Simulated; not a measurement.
# GaSb: how the settings move a single-point run, part 2 of 2

Aim: see which settings change the result for GaSb, by how much, and at what cost. The cell is built on a prototype (CsCl type) and needn't be the phase found in nature.

Reference level DFT, PBE, plane waves, PAW. The steps go on from the part before.

**6. Changed: occupations.method methfessel_paxton, occupations.width 0.05**

Input file input.yaml:

```yaml
crystal:
  lattice:
    - [3.5818184809, 0.0, 0.0]
    - [0.0, 3.5818184809, 0.0]
    - [0.0, 0.0, 3.5818184809]
  atoms:
    - { symbol: Ga, position: [0.0, 0.0, 0.0] }
    - { symbol: Sb, position: [0.5, 0.5, 0.5] }
kpoints:
  mp_grid: { grid: [6, 6, 6] }
hamiltonian:
  xc: pbe
scf:
  occupations: { method: methfessel_paxton, width: 0.05 }
  n_extra_bands: 4
output:
  forces: true
  stress: true
  eigenvalues: true
```

Command:

```
> dft run input.yaml --threads 4 --pin off --max-ram 3686MiB --backend cpu --events-out ev --progress --plain --runs-dir out
```

The program printed:

```text
Warning: RAYON_NUM_THREADS=4 ignored (pool sized by the plan → 4); use --threads N
scf.n_extra_bands = 4 over 14 filled bands (N_el = 28.0): the run solves 18 bands
Engine: dft, aarch64-unknown-linux-gnu
Pseudopotentials: kind: paw
Pseudopotential: Ga, paw, valence charge 13, recommended cutoff 420 eV (normal), Ga.paw
Pseudopotential: Sb, paw, valence charge 15, recommended cutoff 420 eV (normal), Sb.paw
Functional definition: PBE
  parameter kappa = 0.804
  parameter beta = 0.06672455060314922
  exchange = pbe_x(kappa = kappa, mu = beta*pi^2/3)
  correlation = pbe_c(beta = beta)
Crystal: 2 atoms, lattice volume = 45.953 Å³
Basis set: ecut = 420 eV, 895 PW (Γ), exchange–correlation on 48×48×48 points (8 copies of the dense FFT grid, shifted against one another)
Bands: 18, of which v1, the nominal top of the filled ones, is band 14 counted from 1 (13 counted from 0)
Symmetry: 48 space group operations
Space group: Pm-3m (ITA 221), of the structure as read, at distance tolerance 3.6e-5 Å
k-points: 20 of 216
Non-local potential: Ga, projectors of the file, l = 0: 2, l = 1: 2, l = 2: 3, l = 3: 1
Non-local potential: Sb, projectors of the file, l = 0: 2, l = 1: 2, l = 2: 2, l = 3: 2
PAW form: soft (Blöchl's): semilocal exchange-correlation on the pseudo side does not see the compensation charge
PAW one-centre angular grid: Ga, 590 points (default); XC on 64 Gauss nodes
PAW one-centre angular grid: Sb, 590 points (default); XC on 64 Gauss nodes
Initial density: superposition of atomic densities (neutral atoms: chi_scale 0, normalization atom), corrected by the library's trained network
Initial wavefunctions: pseudopotential atomic-orbital guess
Functional: x = pbe(κ = 0.804, μ = 0.2195149727645171), c = pbe(β = 0.06672455060314922)
SCF iter   1: F=—  HF=-10267.246427 eV  |F-HF|=—  |Δ(HF+E_count)|=         —  Δρ=1.25e-3  dr2=6.03e-4  ethr=1.77e-3  ⟨swp⟩=6.2  Hψ=1803  notcnv=0
preconditioner: auto → Kerker (q_TF=auto, 2.512 Å⁻¹)  [metal: Δε(μ)=0.028 eV  Ē_g=14.045 eV  σ=0.050 eV  W_gap=0.46  n_scr=18 (ndim 8)  ℏωp=23.2 eV  f_vac=0.000  D(μ)=3.21/eV (n_scr^D=32)]
SCF iter   2: F=—  HF=-10267.245477 eV  |F-HF|=—  |Δ(HF+E_count)|=   9.51e-4  S|Δr|=    0.00e0  Δρ=7.22e-4  dr2=1.54e-4  ethr=2.15e-6  ⟨swp⟩=2.0  Hψ=738  notcnv=0
preconditioner: auto → Resta (q_TF=auto, 2.512 Å⁻¹)  ε∞=3.7  [insulator: Δε(μ)=0.034 eV  Ē_g=14.059 eV  σ=0.050 eV  W_gap=0.54  n_scr=18 (ndim 8)  ℏωp=23.2 eV  f_vac=0.000  D(μ)=3.01/eV (n_scr^D=26)  ε∞_Penn≈3.7]
SCF iter   3: F=—  HF=-10267.245488 eV  |F-HF|=—  |Δ(HF+E_count)|=   1.13e-5  S|Δr|=    0.00e0  Δρ=2.94e-4  dr2=2.59e-5  ethr=5.50e-7  ⟨swp⟩=3.0  Hψ=621  notcnv=0
SCF iter   4: F=—  HF=-10267.245488 eV  |F-HF|=—  |Δ(HF+E_count)|=   3.50e-7  S|Δr|=    0.00e0  Δρ=7.19e-5  dr2=1.43e-6  ethr=9.25e-8  ⟨swp⟩=2.8  Hψ=527  notcnv=0
SCF iter   5: F=-10267.245488 eV  HF=-10267.245488 eV  |F-HF|=8.47e-9  |Δ(HF+E_count)|=   8.53e-8  S|Δr|=    0.00e0  Δρ=9.61e-6  dr2=2.13e-8  ethr=3.57e-10  ⟨swp⟩=3.7  Hψ=1577  notcnv=0
SCF 1 converged in 5 iterations: F = -10267.245488 eV  dr2 = 2.13e-8
SCF converged after 5 iterations
Stability not checked: this state was not tested for a lower state beside it, because cold or Methfessel-Paxton smearing, or corrected tetrahedra, fill the levels in a way that the test cannot read (fill_not_monotonic; see scf.lower_state_search)
Free energy (F): -10267.245488 eV
Harris-Foulkes:  -10267.245488 eV  (|F-HF|=8.47e-9)
Internal energy: -10267.244618 eV  (E = F + TS)
E sigma→0 (E₀):  -10267.245271 eV
Entropy (-TS):   -0.000869 eV (-0.435 meV/atom)
Fermi energy:    10.756558 eV
--- Per-component energies (eV) ---
  E_band       = -177.350837
  E_kinetic    = 321.156613
  E_local      = -3227.476797  (includes V_loc(G=0)·N_el)
  E_nonlocal   = 783.565164
  E_hartree    = 1499.001087
  E_xc         = -208.029179
  E_vxc        = -154.578598  (∫ρ·V_xc dr)
  E_paw        = -6559.707597  (= ΣΔE_a)
  E_vpaw       = -898.013120  (= ΣTr[D̂ρ^β])
  E_aug_tail   = -0.000114  (compensation charges beyond the density's cutoff)
  E_ewald      = -2875.753797
  E_smearing   = -0.000869  (= −TS)
  E_closure    = -0.000000  (closes the sum)
  Σ components = -10267.245488   (vs F -10267.245488, Δ=0.00e0)
--- Forces (eV/Å), atoms counted from 1 ---
  atom   1  Ga     0.00000000    -0.00000000     0.00000000
  atom   2  Sb     0.00000000    -0.00000000    -0.00000000
  max |Σ_I F_I| component: 5.26e-29 eV/Å
--- Stress (GPa, compression-positive) ---
        0.914526       0.000000      -0.000000
        0.000000       0.914526       0.000000
        0.000000       0.000000       0.914526
  P = ⅓ Tr σ = 0.9145 GPa (9.145 kbar)
--- Band table (eV; the first three rows and the last of 20) ---
  k-point 0: bands = ["-18.4465", "-18.4465", "-18.4119", "-18.4119", "-18.4119", "-4.0183", "-4.0183", "-3.9672", "-3.9672", "-3.9672", "-1.4780", "8.7291", "10.2097", "10.2097", "10.2097", "14.8647", "14.8647", "19.5683"]
  k-point 1: bands = ["-18.4461", "-18.4373", "-18.4144", "-18.4144", "-18.4116", "-4.0174", "-4.0059", "-3.9736", "-3.9736", "-3.9671", "-1.1685", "6.8312", "10.5529", "10.5529", "10.8511", "15.1452", "16.9649", "18.0844"]
  k-point 2: bands = ["-18.4454", "-18.4195", "-18.4195", "-18.4191", "-18.4111", "-4.0156", "-3.9864", "-3.9864", "-3.9818", "-3.9668", "-0.2901", "4.2748", "11.5183", "11.5183", "11.8402", "15.5121", "15.9718", "15.9718"]
  k-point 19: bands = ["-18.4328", "-18.4328", "-18.4328", "-18.3895", "-18.3895", "-4.0251", "-4.0251", "-4.0251", "-3.9306", "-3.9306", "3.5270", "7.4790", "8.3235", "8.3235", "8.3235", "10.0991", "10.0991", "10.0991"]
```

It took 0.48 s on 4 threads of Arm Neoverse V1, shared host; peak memory 0.31 GiB.

Changing the smearing leaves the energy as it was (+0.1 meV/atom). Cost: 5 SCF cycles against 7.

**7. Changing settings: occupations.width 0.001**

Input file input.yaml:

```yaml
crystal:
  lattice:
    - [3.5818184809, 0.0, 0.0]
    - [0.0, 3.5818184809, 0.0]
    - [0.0, 0.0, 3.5818184809]
  atoms:
    - { symbol: Ga, position: [0.0, 0.0, 0.0] }
    - { symbol: Sb, position: [0.5, 0.5, 0.5] }
kpoints:
  mp_grid: { grid: [6, 6, 6] }
hamiltonian:
  xc: pbe
scf:
  occupations: { method: fermi_dirac, width: 0.001 }
  n_extra_bands: 4
output:
  forces: true
  stress: true
  eigenvalues: true
```

Command:

```
> dft run input.yaml --threads 4 --pin off --max-ram 3686MiB --backend cpu --events-out ev --progress --plain --runs-dir out
```

The program printed:

```text
Warning: RAYON_NUM_THREADS=4 ignored (pool sized by the plan → 4); use --threads N
scf.n_extra_bands = 4 over 14 filled bands (N_el = 28.0): the run solves 18 bands
Engine: dft, aarch64-unknown-linux-gnu
Pseudopotentials: kind: paw
Pseudopotential: Ga, paw, valence charge 13, recommended cutoff 420 eV (normal), Ga.paw
Pseudopotential: Sb, paw, valence charge 15, recommended cutoff 420 eV (normal), Sb.paw
Functional definition: PBE
  parameter kappa = 0.804
  parameter beta = 0.06672455060314922
  exchange = pbe_x(kappa = kappa, mu = beta*pi^2/3)
  correlation = pbe_c(beta = beta)
Crystal: 2 atoms, lattice volume = 45.953 Å³
Basis set: ecut = 420 eV, 895 PW (Γ), exchange–correlation on 48×48×48 points (8 copies of the dense FFT grid, shifted against one another)
Bands: 18, of which v1, the nominal top of the filled ones, is band 14 counted from 1 (13 counted from 0)
Symmetry: 48 space group operations
Space group: Pm-3m (ITA 221), of the structure as read, at distance tolerance 3.6e-5 Å
k-points: 20 of 216
Non-local potential: Ga, projectors of the file, l = 0: 2, l = 1: 2, l = 2: 3, l = 3: 1
Non-local potential: Sb, projectors of the file, l = 0: 2, l = 1: 2, l = 2: 2, l = 3: 2
PAW form: soft (Blöchl's): semilocal exchange-correlation on the pseudo side does not see the compensation charge
PAW one-centre angular grid: Ga, 590 points (default); XC on 64 Gauss nodes
PAW one-centre angular grid: Sb, 590 points (default); XC on 64 Gauss nodes
Initial density: superposition of atomic densities (neutral atoms: chi_scale 0, normalization atom), corrected by the library's trained network
Initial wavefunctions: pseudopotential atomic-orbital guess
Functional: x = pbe(κ = 0.804, μ = 0.2195149727645171), c = pbe(β = 0.06672455060314922)
SCF iter   1: F=—  HF=-10267.245992 eV  |F-HF|=—  |Δ(HF+E_count)|=         —  Δρ=1.24e-3  dr2=4.06e-4  ethr=1.77e-3  ⟨swp⟩=6.8  Hψ=1848  notcnv=0
preconditioner: auto → Resta (q_TF=auto, 2.512 Å⁻¹)  ε∞=3.7  [insulator: Δε(μ)=0.028 eV  Ē_g=14.045 eV  σ=0.001 eV  W_gap=0.92  n_scr=18 (ndim 8)  ℏωp=23.2 eV  f_vac=0.000  D(μ)=8.49/eV (n_scr^D=146)  ε∞_Penn≈3.7]
SCF iter   2: F=—  HF=-10267.245095 eV  |F-HF|=—  |Δ(HF+E_count)|=   8.97e-4  Δρ=7.36e-4  dr2=1.81e-4  ethr=1.45e-6  ⟨swp⟩=2.5  Hψ=886  notcnv=0  defer=7
SCF iter   3: F=—  HF=-10267.245113 eV  |F-HF|=—  |Δ(HF+E_count)|=   1.81e-5  Δρ=2.67e-4  dr2=2.06e-5  ethr=6.46e-7  ⟨swp⟩=2.5  Hψ=724  notcnv=0  defer=7
SCF iter   4: F=—  HF=-10267.245112 eV  |F-HF|=—  |Δ(HF+E_count)|=   4.94e-7  Δρ=9.08e-5  dr2=2.09e-6  ethr=7.36e-8  ⟨swp⟩=2.3  Hψ=541  notcnv=0  defer=7
SCF iter   5: F=—  HF=-10267.245111 eV  |F-HF|=—  |Δ(HF+E_count)|=   1.13e-6  Δρ=1.28e-5  dr2=4.52e-8  ethr=7.47e-9  ⟨swp⟩=2.0  Hψ=704  notcnv=0  defer=7
SCF iter   6: F=-10267.245111 eV  HF=-10267.245111 eV  |F-HF|=4.16e-8  |Δ(HF+E_count)|=   7.50e-8  Δρ=1.37e-5  dr2=4.78e-8  ethr=1.62e-10  ⟨swp⟩=5.1  Hψ=1323  notcnv=0
SCF 1 converged in 6 iterations: F = -10267.245111 eV  dr2 = 4.78e-8
SCF converged after 6 iterations
Free energy (F): -10267.245111 eV
Harris-Foulkes:  -10267.245111 eV  (|F-HF|=4.16e-8)
Internal energy: -10267.245079 eV  (E = F + TS)
E sigma→0 (E₀):  -10267.245095 eV
Entropy (-TS):   -0.000032 eV (-0.016 meV/atom)
Fermi energy:    10.748153 eV
--- Per-component energies (eV) ---
  E_band       = -177.438090
  E_kinetic    = 321.109438
  E_local      = -3227.343867  (includes V_loc(G=0)·N_el)
  E_nonlocal   = 783.540670
  E_hartree    = 1498.905942
  E_xc         = -208.016012
  E_vxc        = -154.562338  (∫ρ·V_xc dr)
  E_paw        = -6559.687341  (= ΣΔE_a)
  E_vpaw       = -897.979285  (= ΣTr[D̂ρ^β])
  E_aug_tail   = -0.000114  (compensation charges beyond the density's cutoff)
  E_ewald      = -2875.753797
  E_smearing   = -0.000032  (= −TS)
  E_closure    = 0.000000  (closes the sum)
  Σ components = -10267.245111   (vs F -10267.245111, Δ=0.00e0)
--- Forces (eV/Å), atoms counted from 1 ---
  atom   1  Ga    -0.00000000     0.00000000     0.00000000
  atom   2  Sb     0.00000000     0.00000000    -0.00000000
  max |Σ_I F_I| component: 3.42e-29 eV/Å
--- Stress (GPa, compression-positive) ---
        0.776840       0.000000       0.000000
        0.000000       0.776840       0.000000
        0.000000       0.000000       0.776840
  P = ⅓ Tr σ = 0.7768 GPa (7.768 kbar)
--- Band table (eV; the first three rows and the last of 20) ---
  k-point 0: bands = ["-18.4709", "-18.4709", "-18.4361", "-18.4361", "-18.4361", "-4.0001", "-4.0001", "-3.9492", "-3.9492", "-3.9492", "-1.4836", "8.7313", "10.2058", "10.2058", "10.2058", "14.8628", "14.8628", "19.5694"]
  k-point 1: bands = ["-18.4706", "-18.4618", "-18.4387", "-18.4387", "-18.4359", "-3.9992", "-3.9877", "-3.9556", "-3.9556", "-3.9491", "-1.1744", "6.8310", "10.5487", "10.5487", "10.8503", "15.1432", "16.9615", "18.0862"]
  k-point 2: bands = ["-18.4699", "-18.4437", "-18.4437", "-18.4436", "-18.4353", "-3.9975", "-3.9685", "-3.9685", "-3.9636", "-3.9488", "-0.2973", "4.2752", "11.5127", "11.5127", "11.8401", "15.5122", "15.9741", "15.9741"]
  k-point 19: bands = ["-18.4571", "-18.4571", "-18.4571", "-18.4141", "-18.4141", "-4.0072", "-4.0072", "-4.0072", "-3.9123", "-3.9123", "3.5117", "7.4914", "8.3158", "8.3158", "8.3158", "10.1038", "10.1038", "10.1038"]
```

Wall time 0.5 s (4 threads of Arm Neoverse V1, shared host); peak memory 0.32 GiB.

Changing the smearing hardly moves the energy: +0.2 meV/atom. Cost: 6 SCF cycles against 7.

**8. Variant: dispersion d4**

Input file input.yaml:

```yaml
crystal:
  lattice:
    - [3.5818184809, 0.0, 0.0]
    - [0.0, 3.5818184809, 0.0]
    - [0.0, 0.0, 3.5818184809]
  atoms:
    - { symbol: Ga, position: [0.0, 0.0, 0.0] }
    - { symbol: Sb, position: [0.5, 0.5, 0.5] }
kpoints:
  mp_grid: { grid: [6, 6, 6] }
hamiltonian:
  xc: pbe
  dispersion: d4
scf:
  occupations: { method: fermi_dirac, width: 0.02 }
  n_extra_bands: 4
output:
  forces: true
  stress: true
  eigenvalues: true
```

Command:

```
> dft run input.yaml --threads 4 --pin off --max-ram 3686MiB --backend cpu --events-out ev --progress --plain --runs-dir out
```

The program printed:

```text
Warning: RAYON_NUM_THREADS=4 ignored (pool sized by the plan → 4); use --threads N
scf.n_extra_bands = 4 over 14 filled bands (N_el = 28.0): the run solves 18 bands
Engine: dft, aarch64-unknown-linux-gnu
Pseudopotentials: kind: paw
Pseudopotential: Ga, paw, valence charge 13, recommended cutoff 420 eV (normal), Ga.paw
Pseudopotential: Sb, paw, valence charge 15, recommended cutoff 420 eV (normal), Sb.paw
Functional definition: PBE
  parameter kappa = 0.804
  parameter beta = 0.06672455060314922
  exchange = pbe_x(kappa = kappa, mu = beta*pi^2/3)
  correlation = pbe_c(beta = beta)
Crystal: 2 atoms, lattice volume = 45.953 Å³
Basis set: ecut = 420 eV, 895 PW (Γ), exchange–correlation on 48×48×48 points (8 copies of the dense FFT grid, shifted against one another)
Bands: 18, of which v1, the nominal top of the filled ones, is band 14 counted from 1 (13 counted from 0)
Symmetry: 48 space group operations
Space group: Pm-3m (ITA 221), of the structure as read, at distance tolerance 3.6e-5 Å
k-points: 20 of 216
Non-local potential: Ga, projectors of the file, l = 0: 2, l = 1: 2, l = 2: 3, l = 3: 1
Non-local potential: Sb, projectors of the file, l = 0: 2, l = 1: 2, l = 2: 2, l = 3: 2
PAW form: soft (Blöchl's): semilocal exchange-correlation on the pseudo side does not see the compensation charge
PAW one-centre angular grid: Ga, 590 points (default); XC on 64 Gauss nodes
PAW one-centre angular grid: Sb, 590 points (default); XC on 64 Gauss nodes
Initial density: superposition of atomic densities (neutral atoms: chi_scale 0, normalization atom), corrected by the library's trained network
Initial wavefunctions: pseudopotential atomic-orbital guess
Functional: x = pbe(κ = 0.804, μ = 0.2195149727645171), c = pbe(β = 0.06672455060314922)
SCF iter   1: F=—  HF=-10268.275853 eV  |F-HF|=—  |Δ(HF+E_count)|=         —  Δρ=1.30e-3  dr2=8.52e-4  ethr=1.77e-3  ⟨swp⟩=6.7  Hψ=1831  notcnv=0
preconditioner: auto → Kerker (q_TF=auto, 2.512 Å⁻¹)  [metal: Δε(μ)=0.028 eV  Ē_g=14.045 eV  σ=0.020 eV  W_gap=0.34  n_scr=18 (ndim 8)  ℏωp=23.2 eV  f_vac=0.000  D(μ)=2.48/eV (n_scr^D=26)]
SCF iter   2: F=—  HF=-10268.274850 eV  |F-HF|=—  |Δ(HF+E_count)|=   1.00e-3  Δρ=7.36e-4  dr2=2.03e-4  ethr=3.04e-6  ⟨swp⟩=2.0  Hψ=808  notcnv=0
SCF iter   3: F=—  HF=-10268.274847 eV  |F-HF|=—  |Δ(HF+E_count)|=   3.10e-6  Δρ=2.84e-4  dr2=3.85e-5  ethr=7.25e-7  ⟨swp⟩=2.2  Hψ=641  notcnv=0
SCF iter   4: F=—  HF=-10268.274841 eV  |F-HF|=—  |Δ(HF+E_count)|=   6.06e-6  Δρ=9.25e-5  dr2=2.58e-6  ethr=1.38e-7  ⟨swp⟩=2.5  Hψ=520  notcnv=0
SCF iter   5: F=—  HF=-10268.274841 eV  |F-HF|=—  |Δ(HF+E_count)|=   3.89e-7  Δρ=3.95e-5  dr2=7.05e-7  ethr=9.23e-9  ⟨swp⟩=2.0  Hψ=630  notcnv=0
SCF iter   6: F=—  HF=-10268.274840 eV  |F-HF|=—  |Δ(HF+E_count)|=   7.56e-7  Δρ=1.95e-5  dr2=1.47e-7  ethr=2.52e-9  ⟨swp⟩=2.0  Hψ=527  notcnv=0
SCF iter   7: F=-10268.274840 eV  HF=-10268.274840 eV  |F-HF|=4.91e-10  |Δ(HF+E_count)|=   5.19e-8  Δρ=2.30e-6  dr2=1.39e-9  ethr=3.57e-10  ⟨swp⟩=5.0  Hψ=1310  notcnv=0
SCF 1 converged in 7 iterations: F = -10268.274840 eV  dr2 = 1.39e-9
SCF converged after 7 iterations
Free energy (F): -10268.274840 eV
Harris-Foulkes:  -10268.274840 eV  (|F-HF|=4.91e-10)
Internal energy: -10268.272153 eV  (E = F + TS)
E sigma→0 (E₀):  -10268.273497 eV
Entropy (-TS):   -0.002687 eV (-1.344 meV/atom)
Fermi energy:    10.755253 eV
--- Per-component energies (eV) ---
  E_band       = -177.308829
  E_kinetic    = 321.177861
  E_local      = -3227.530506  (includes V_loc(G=0)·N_el)
  E_nonlocal   = 783.561420
  E_hartree    = 1499.037112
  E_xc         = -208.039748
  E_vxc        = -154.591087  (∫ρ·V_xc dr)
  E_paw        = -6559.696397  (= ΣΔE_a)
  E_vpaw       = -897.999887  (= ΣTr[D̂ρ^β])
  E_aug_tail   = -0.000114  (compensation charges beyond the density's cutoff)
  E_ewald      = -2875.753797
  E_disp       = -1.027985  (pairwise vdW)
  E_smearing   = -0.002687  (= −TS)
  E_closure    = 0.000000  (closes the sum)
  Σ components = -10268.274840   (vs F -10268.274840, Δ=0.00e0)
--- Forces (eV/Å), atoms counted from 1 ---
  atom   1  Ga    -0.00000000     0.00000000     0.00000000
  atom   2  Sb     0.00000000    -0.00000000     0.00000000
  max |Σ_I F_I| component: 4.68e-29 eV/Å
--- Stress (GPa, compression-positive) ---
       -2.324479       0.000000       0.000000
        0.000000      -2.324479       0.000000
        0.000000       0.000000      -2.324479
  P = ⅓ Tr σ = -2.3245 GPa (-23.245 kbar)
--- Band table (eV; the first three rows and the last of 20) ---
  k-point 0: bands = ["-18.4383", "-18.4383", "-18.4038", "-18.4038", "-18.4038", "-4.0232", "-4.0232", "-3.9720", "-3.9720", "-3.9720", "-1.4762", "8.7287", "10.2110", "10.2110", "10.2110", "14.8654", "14.8654", "19.5682"]
  k-point 1: bands = ["-18.4379", "-18.4292", "-18.4063", "-18.4063", "-18.4036", "-4.0223", "-4.0108", "-3.9784", "-3.9784", "-3.9719", "-1.1666", "6.8315", "10.5543", "10.5543", "10.8516", "15.1458", "16.9660", "18.0840"]
  k-point 2: bands = ["-18.4372", "-18.4114", "-18.4114", "-18.4109", "-18.4030", "-4.0205", "-3.9912", "-3.9912", "-3.9866", "-3.9716", "-0.2878", "4.2748", "11.5201", "11.5201", "11.8405", "15.5123", "15.9713", "15.9713"]
  k-point 19: bands = ["-18.4248", "-18.4248", "-18.4248", "-18.3813", "-18.3813", "-4.0299", "-4.0299", "-4.0299", "-3.9355", "-3.9355", "3.5319", "7.4754", "8.3260", "8.3260", "8.3260", "10.0978", "10.0978", "10.0978"]
```

It took 0.53 s on 4 threads of Arm Neoverse V1, shared host; peak memory 0.32 GiB.

The energy moves by -514.0 meV/atom, nearly all of it the dispersion term itself (-514.0 meV/atom); that offset belongs to the model and is no gain or loss of stability; the pressure goes from 1.0 to -2.3 GPa.

**9. Side by side**

This closing draws on all 2 parts.

```
                                                            run     ending                                     energy change  pressure (GPa)  gap (eV)  force (eV/Å)  cycles    time
                                                      reference  converged                                                 0             1.0      0.00          0.00       7  0.51 s
                                                      1: xc lda  converged                                    not comparable            -3.2      0.00          0.00       7  0.55 s
              2: occupations.method cold, occupations.width 0.2  converged                               -1.2 meV/atom (σ→0)             1.4      0.00          0.00       6  0.51 s
                                                 3: ecutwfc 750  converged                                     -1.5 meV/atom             1.0      0.00          0.00       6  0.84 s
4: occupations.method methfessel_paxton, occupations.width 0.05  converged                               +0.1 meV/atom (σ→0)             0.9      0.00          0.00       5  0.48 s
                                     5: occupations.width 0.001  converged                               +0.2 meV/atom (σ→0)             0.8      0.00          0.00       6   0.5 s
                                               6: dispersion d4  converged  -514.0 meV/atom (offset of the dispersion model)            -2.3      0.00          0.00       7  0.53 s
```

Residual by cycle in the longest SCF loop of each run; runs are numbered as in the table. The quantity is the density residual dr2, in eV.

```
cycle  reference    run 1    run 2   run 3   run 4   run 5   run 6
    1     8.5e-4   0.0086  0.00143  8.2e-4  6.0e-4  4.1e-4  8.5e-4
    2     2.0e-4  0.00204   2.0e-4  2.0e-4  1.5e-4  1.8e-4  2.0e-4
    3     3.9e-5   3.1e-4   2.1e-5  2.6e-5  2.6e-5  2.1e-5  3.9e-5
    4     2.6e-6   2.2e-5   8.1e-7  2.9e-6  1.4e-6  2.1e-6  2.6e-6
    5     7.1e-7   5.6e-6   1.9e-7  6.6e-7  2.1e-8  4.5e-8  7.1e-7
    6     1.5e-7   4.8e-7   1.3e-8  7.9e-8       -  4.8e-8  1.5e-7
    7     1.4e-9   3.6e-8        -       -       -       -  1.4e-9
```

What this shows: The pressure spans -3.2 to 1.4 GPa over the reference and the converged variants. 
